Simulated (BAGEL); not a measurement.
# A workflow on AlGeH4Cl (SMILES [Cl][AlH][GeH3])

We compute the energy (HF/6-31G*), then the energy (NEVPT2(2,2)/6-31G*), then the energy (CASPT2(2,2)/6-31G*) of AlGeH4Cl. 

Program for the calculation: BAGEL 1.2.2.

2 further runs of the same task are left out: 2 set aside as unsound or not needed.

## 1. Starting point

AlGeH4Cl: 7 atoms, total charge 0, spin state singlet. SMILES: `[Cl][AlH][GeH3]`. Geometry: relaxed at PBE0-D4/def2-TZVP.

Bond lengths: Cl1–Al2 2.102 Å, Al2–Ge3 2.467 Å, Al2–H4 1.580 Å, Ge3–H5 1.540 Å, Ge3–H6 1.540 Å, Ge3–H7 1.540 Å. Angles: Cl1–Al2–Ge3 116.8°, Cl1–Al2–H4 116.5°, Ge3–Al2–H4 126.7°, Al2–Ge3–H5 111.0°, Al2–Ge3–H6 111.0°, Al2–Ge3–H7 112.3°, H5–Ge3–H6 107.2°, H5–Ge3–H7 107.6°, H6–Ge3–H7 107.6°.

## 2. A single-point energy at HF/6-31G(d) (density fitting with svp-jkfit, spherical functions) (run 1)

The input, job.json:

```json
{ "bagel" : [

{
  "title" : "molecule",
  "basis" : "6-31gs.json",
  "df_basis" : "svp-jkfit",
  "angstrom" : true,
  "geometry" : [
    { "atom" : "Cl", "xyz" : [   -2.499313,   -1.527181,   -0.126880 ] },
    { "atom" : "Al", "xyz" : [   -0.425413,   -1.314681,    0.144520 ] },
    { "atom" : "Ge", "xyz" : [    0.501087,    0.959819,   -0.093280 ] },
    { "atom" : "H", "xyz" : [    0.379487,   -2.631981,    0.480020 ] },
    { "atom" : "H", "xyz" : [    0.225687,    1.522519,   -1.499880 ] },
    { "atom" : "H", "xyz" : [   -0.144000,    1.926400,    0.916800 ] },
    { "atom" : "H", "xyz" : [    2.023687,    0.997319,    0.133120 ] }
  ]
},
{
  "title" : "hf"
},
{
  "title" : "print",
  "file" : "orbitals.molden",
  "orbitals" : true
}

]}
```

The basis set 6-31G* is read from a file made from the Basis Set Exchange's data (not shown).

Run with:

```console
$ BAGEL_NUM_THREADS=1 BAGEL job.json > job.out
```

The log of the run:

```text
* using 1 threads per process

  ===============================================================
  ===============================================================

  *** Geometry ***

  { "atom" : "Cl", "xyz" : [     -4.723017,     -2.885954,     -0.239768 ] },
  { "atom" : "Al", "xyz" : [     -0.803914,     -2.484387,      0.273103 ] },
  { "atom" : "Ge", "xyz" : [      0.946917,      1.813795,     -0.176274 ] },
  { "atom" : "H", "xyz" : [      0.717126,     -4.973723,      0.907106 ] },
  { "atom" : "H", "xyz" : [      0.426487,      2.877144,     -2.834362 ] },
  { "atom" : "H", "xyz" : [     -0.272121,      3.640368,      1.732501 ] },
  { "atom" : "H", "xyz" : [      3.824214,      1.884660,      0.251560 ] },

  Number of auxiliary basis functions:      594

  Since a DF basis is specified, we compute 2- and 3-index integrals:
    o Being stored without compression. Storage requirement is 0.027 GB

  Number of basis functions:       76
  Number of electrons      :       66

    * METHOD: MOLECULE                             0.40

  *** RHF ***

  === Nuclear Repulsion ===
   276.6388625948

      * DIIS with orbital gradients will be used.

  === RHF iteration (6-31gs.json) ===
      0      -2778.79465388          0.00691680           0.14
      1      -2778.84409385          0.00236240           0.13
      2      -2778.84950210          0.00079526           0.13
      3      -2778.85016266          0.00015160           0.13
      4      -2778.85017420          0.00005059           0.13
      5      -2778.85017582          0.00000755           0.13
      6      -2778.85017589          0.00000221           0.13
      7      -2778.85017589          0.00000067           0.13
      8      -2778.85017589          0.00000014           0.13
      9      -2778.85017589          0.00000005           0.13
     10      -2778.85017589          0.00000002           0.13
     11      -2778.85017589          0.00000000           0.13
    * SCF iteration converged.

    * Permanent dipole moment:
           (   -0.674025,    -0.026765,    -0.095588) a.u.

    * METHOD: HF                                   1.88

    * METHOD: PRINT                                0.01

  ===============================================================
```

It took 2.4 s on 1 thread of Arm Neoverse V2, shared host; peak memory 0.15 GiB.

## 3. The energy at NEVPT2(2,2)/6-31G(d) (density fitting with svp-jkfit, spherical functions) (run 2)

The input, job.json:

```json
{ "bagel": [

{
  "title": "molecule",
  "basis": "6-31gs.json",
  "df_basis": "svp-jkfit",
  "angstrom": true,
  "geometry": [
    { "atom": "Cl", "xyz": [   -2.499313,   -1.527181,   -0.126880 ] },
    { "atom": "Al", "xyz": [   -0.425413,   -1.314681,    0.144520 ] },
    { "atom": "Ge", "xyz": [    0.501087,    0.959819,   -0.093280 ] },
    { "atom": "H", "xyz": [    0.379487,   -2.631981,    0.480020 ] },
    { "atom": "H", "xyz": [    0.225687,    1.522519,   -1.499880 ] },
    { "atom": "H", "xyz": [   -0.144000,    1.926400,    0.916800 ] },
    { "atom": "H", "xyz": [    2.023687,    0.997319,    0.133120 ] }
  ]
},
{ "title": "hf" },
{ "title": "nevpt2", "nstate": 1, "nact": 2, "nclosed": 32, "active": [29, 38], "maxiter": 200, "natocc": true, "ncore": 19 },
{ "title": "print", "file": "orbitals.molden", "orbitals": true }

]}
```

The basis set 6-31G* is read from a file made from the Basis Set Exchange's data (not shown).

Run with:

```console
$ BAGEL_NUM_THREADS=1 BAGEL job.json > job.out
```

The log of the run:

```text
* using 1 threads per process

  ===============================================================
  ===============================================================

  *** Geometry ***

  { "atom" : "Cl", "xyz" : [     -4.723017,     -2.885954,     -0.239768 ] },
  { "atom" : "Al", "xyz" : [     -0.803914,     -2.484387,      0.273103 ] },
  { "atom" : "Ge", "xyz" : [      0.946917,      1.813795,     -0.176274 ] },
  { "atom" : "H", "xyz" : [      0.717126,     -4.973723,      0.907106 ] },
  { "atom" : "H", "xyz" : [      0.426487,      2.877144,     -2.834362 ] },
  { "atom" : "H", "xyz" : [     -0.272121,      3.640368,      1.732501 ] },
  { "atom" : "H", "xyz" : [      3.824214,      1.884660,      0.251560 ] },

  Number of auxiliary basis functions:      594

  Since a DF basis is specified, we compute 2- and 3-index integrals:
    o Being stored without compression. Storage requirement is 0.027 GB

  Number of basis functions:       76
  Number of electrons      :       66

    * METHOD: MOLECULE                             0.40

  *** RHF ***

  === Nuclear Repulsion ===
   276.6388625948

      * DIIS with orbital gradients will be used.

  === RHF iteration (6-31gs.json) ===
      0      -2778.79465388          0.00691680           0.14
      1      -2778.84409385          0.00236240           0.13
      2      -2778.84950210          0.00079526           0.13
      3      -2778.85016266          0.00015160           0.13
      4      -2778.85017420          0.00005059           0.13
      5      -2778.85017582          0.00000755           0.13
      6      -2778.85017589          0.00000221           0.13
      7      -2778.85017589          0.00000067           0.13
      8      -2778.85017589          0.00000014           0.13
      9      -2778.85017589          0.00000005           0.13
     10      -2778.85017589          0.00000002           0.13
     11      -2778.85017589          0.00000000           0.13
    * SCF iteration converged.

    * Permanent dipole moment:
           (   -0.674025,    -0.026765,    -0.095588) a.u.

    * METHOD: HF                                   1.88

    * freezing 19 orbitals
  ---------------------------
      CASSCF calculation
  ---------------------------

    ==== Active orbitals : =====
         Orbital 29
         Orbital 38
    ============================

    * nstate   :      1
    * nclosed  :     32
    * nact     :      2
    * nvirt    :     42
  === CASSCF iteration (6-31gs.json) ===

    * Using the second-order algorithm

      0  0     -2778.85051368     6.90e-05      0.04

      1  0     -2778.85237701     2.51e-04      0.67

      2  0     -2778.85437944     1.40e-04      0.66

      3  0     -2778.85473981     4.99e-05      0.61

      4  0     -2778.85475218     2.67e-05      0.75

      5  0     -2778.85475273     9.40e-06      0.76

      6  0     -2778.85475276     2.94e-06      0.71

      7  0     -2778.85475276     8.75e-07      0.76

      8  0     -2778.85475276     2.54e-07      0.75

      9  0     -2778.85475276     7.31e-08      0.76

     10  0     -2778.85475276     2.09e-08      0.72

     11  0     -2778.85475276     5.94e-09      0.55

    * Second-order optimization converged. *

     guess   0:   closed 1.                   open ..

  === FCI iteration ===

      0  0     -2778.85013290     3.75e-02      0.00
      1  0     -2778.85474553     1.10e-03      0.00
      2  0 *   -2778.85475276     1.04e-15      0.00

     * ci vector, state   0, <S^2> = 0.0000
       2.     0.9981104399
       .2    -0.0614455026

  === DF-NEVPT2 calculation ===

    * 3-index integral transformation done
    * assembly done

      NEVPT2 correlation energy:   -0.4204168234      0.10

          (+0)     -0.3744373368
          (+0)'    -0.0169379306
          (+1)     -0.0060040595
          (+1)'    -0.0000000000
          (+2)     -0.0013650742
          (-1)     -0.0165219098
          (-1)'     0.0000000000
          (-2)     -0.0051505125

      NEVPT2 total energy:       -2779.2751695863

    * METHOD: NEVPT2                               8.34

    * METHOD: PRINT                                0.01

  ===============================================================
```

Wall time 11 s (1 thread of Arm Neoverse V2, shared host); peak memory 0.15 GiB.

## 4. The energy at CASPT2(2,2)/6-31G(d) (density fitting with svp-jkfit, spherical functions) (run 3)

The input, input.json:

```json
{ "bagel": [

{
  "title": "molecule",
  "basis": "6-31gs.json",
  "df_basis": "svp-jkfit",
  "angstrom": true,
  "geometry": [
    { "atom": "Cl", "xyz": [      -2.499313,      -1.527181,      -0.126880 ] },
    { "atom": "Al", "xyz": [      -0.425413,      -1.314681,       0.144520 ] },
    { "atom": "Ge", "xyz": [       0.501087,       0.959819,      -0.093280 ] },
    { "atom": "H", "xyz": [       0.379487,      -2.631981,       0.480020 ] },
    { "atom": "H", "xyz": [       0.225687,       1.522519,      -1.499880 ] },
    { "atom": "H", "xyz": [      -0.144000,       1.926400,       0.916800 ] },
    { "atom": "H", "xyz": [       2.023687,       0.997319,       0.133120 ] }
  ]
},

{ "title": "hf" },

{ "title": "casscf", "nstate": 1, "nact": 2, "nclosed": 32, "active": [29, 38], "maxiter": 200, "natocc": true },

{ "title": "print", "file": "orbitals.molden", "orbitals": true },

{ "title": "smith", "method": "caspt2", "ms": true, "xms": true, "sssr": true, "shift": 0.2, "shift_imag": true, "ncore": 19 }

]}
```

The basis set 6-31G* is read from a file made from the Basis Set Exchange's data (not shown).

Run with:

```console
$ BAGEL_NUM_THREADS=1 BAGEL input.json > input.out
```

The log of the run:

```text
* using 1 threads per process

  ===============================================================
  ===============================================================

  *** Geometry ***

  { "atom" : "Cl", "xyz" : [     -4.723017,     -2.885954,     -0.239768 ] },
  { "atom" : "Al", "xyz" : [     -0.803914,     -2.484387,      0.273103 ] },
  { "atom" : "Ge", "xyz" : [      0.946917,      1.813795,     -0.176274 ] },
  { "atom" : "H", "xyz" : [      0.717126,     -4.973723,      0.907106 ] },
  { "atom" : "H", "xyz" : [      0.426487,      2.877144,     -2.834362 ] },
  { "atom" : "H", "xyz" : [     -0.272121,      3.640368,      1.732501 ] },
  { "atom" : "H", "xyz" : [      3.824214,      1.884660,      0.251560 ] },

  Number of auxiliary basis functions:      594

  Since a DF basis is specified, we compute 2- and 3-index integrals:
    o Being stored without compression. Storage requirement is 0.027 GB

  Number of basis functions:       76
  Number of electrons      :       66

    * METHOD: MOLECULE                             0.39

  *** RHF ***

[... 11 lines left out ...]
    * SCF iteration converged.
[... 1 line left out ...]
    * Permanent dipole moment:
[... 27 lines left out ...]
    * Second-order optimization converged. *
[... 9 lines left out ...]
     * ci vector, state   0, <S^2> = 0.0000
[... 16 lines left out ...]
    * Zeroth order energy : state  0       -0.9355273357
[... 4 lines left out ...]
       #      aibj      arbs      arbi      airj      risj      airs      arst      rist         Etot      error   time
[... 2 lines left out ...]
       0  -0.37301  -0.00615  -0.01597  -0.00638  -0.00160  -0.01365  -0.00000   0.00000   -0.4167539  0.0019259   0.05
       1  -0.37319  -0.00616  -0.01606  -0.00661  -0.00177  -0.01415  -0.00000  -0.00000   -0.4179393  0.0004208   0.05
       2  -0.37320  -0.00616  -0.01602  -0.00664  -0.00179  -0.01422   0.00000  -0.00000   -0.4180285  0.0001039   0.05
       3  -0.37321  -0.00616  -0.01603  -0.00662  -0.00181  -0.01421   0.00000  -0.00000   -0.4180321  0.0000264   0.05
       4  -0.37321  -0.00616  -0.01603  -0.00662  -0.00181  -0.01421   0.00000   0.00000   -0.4180325  0.0000052   0.05
       5  -0.37321  -0.00616  -0.01603  -0.00662  -0.00181  -0.01421   0.00000   0.00000   -0.4180325  0.0000011   0.05
       6  -0.37321  -0.00616  -0.01603  -0.00662  -0.00181  -0.01421  -0.00000   0.00000   -0.4180325  0.0000003   0.05

      ------------------------------------------------------------------------------------------------------------------

    * CASPT2 energy : state  0    -2779.2750769150
        w/o shift correction      -2779.2727852745
        reference weight              0.8844061307

    * METHOD: SMITH                                0.62

  ===============================================================
```

Run time: 11 s. Hardware: 1 thread of Arm Neoverse V2, shared host; peak memory 0.15 GiB.

## 5. Summary of results

```
                               quantity           value
         run 1, HF/6-31G*: total energy  -2778.85018 Eh
        run 1, HF/6-31G*: dipole moment          1.73 D
          run 1, HF/6-31G*: HOMO energy       -10.33 eV
          run 1, HF/6-31G*: LUMO energy         0.78 eV
        run 1, HF/6-31G*: HOMO–LUMO gap        11.11 eV
run 2, NEVPT2(2,2)/6-31G*: total energy  -2779.27517 Eh
run 3, CASPT2(2,2)/6-31G*: total energy  -2779.27508 Eh
```
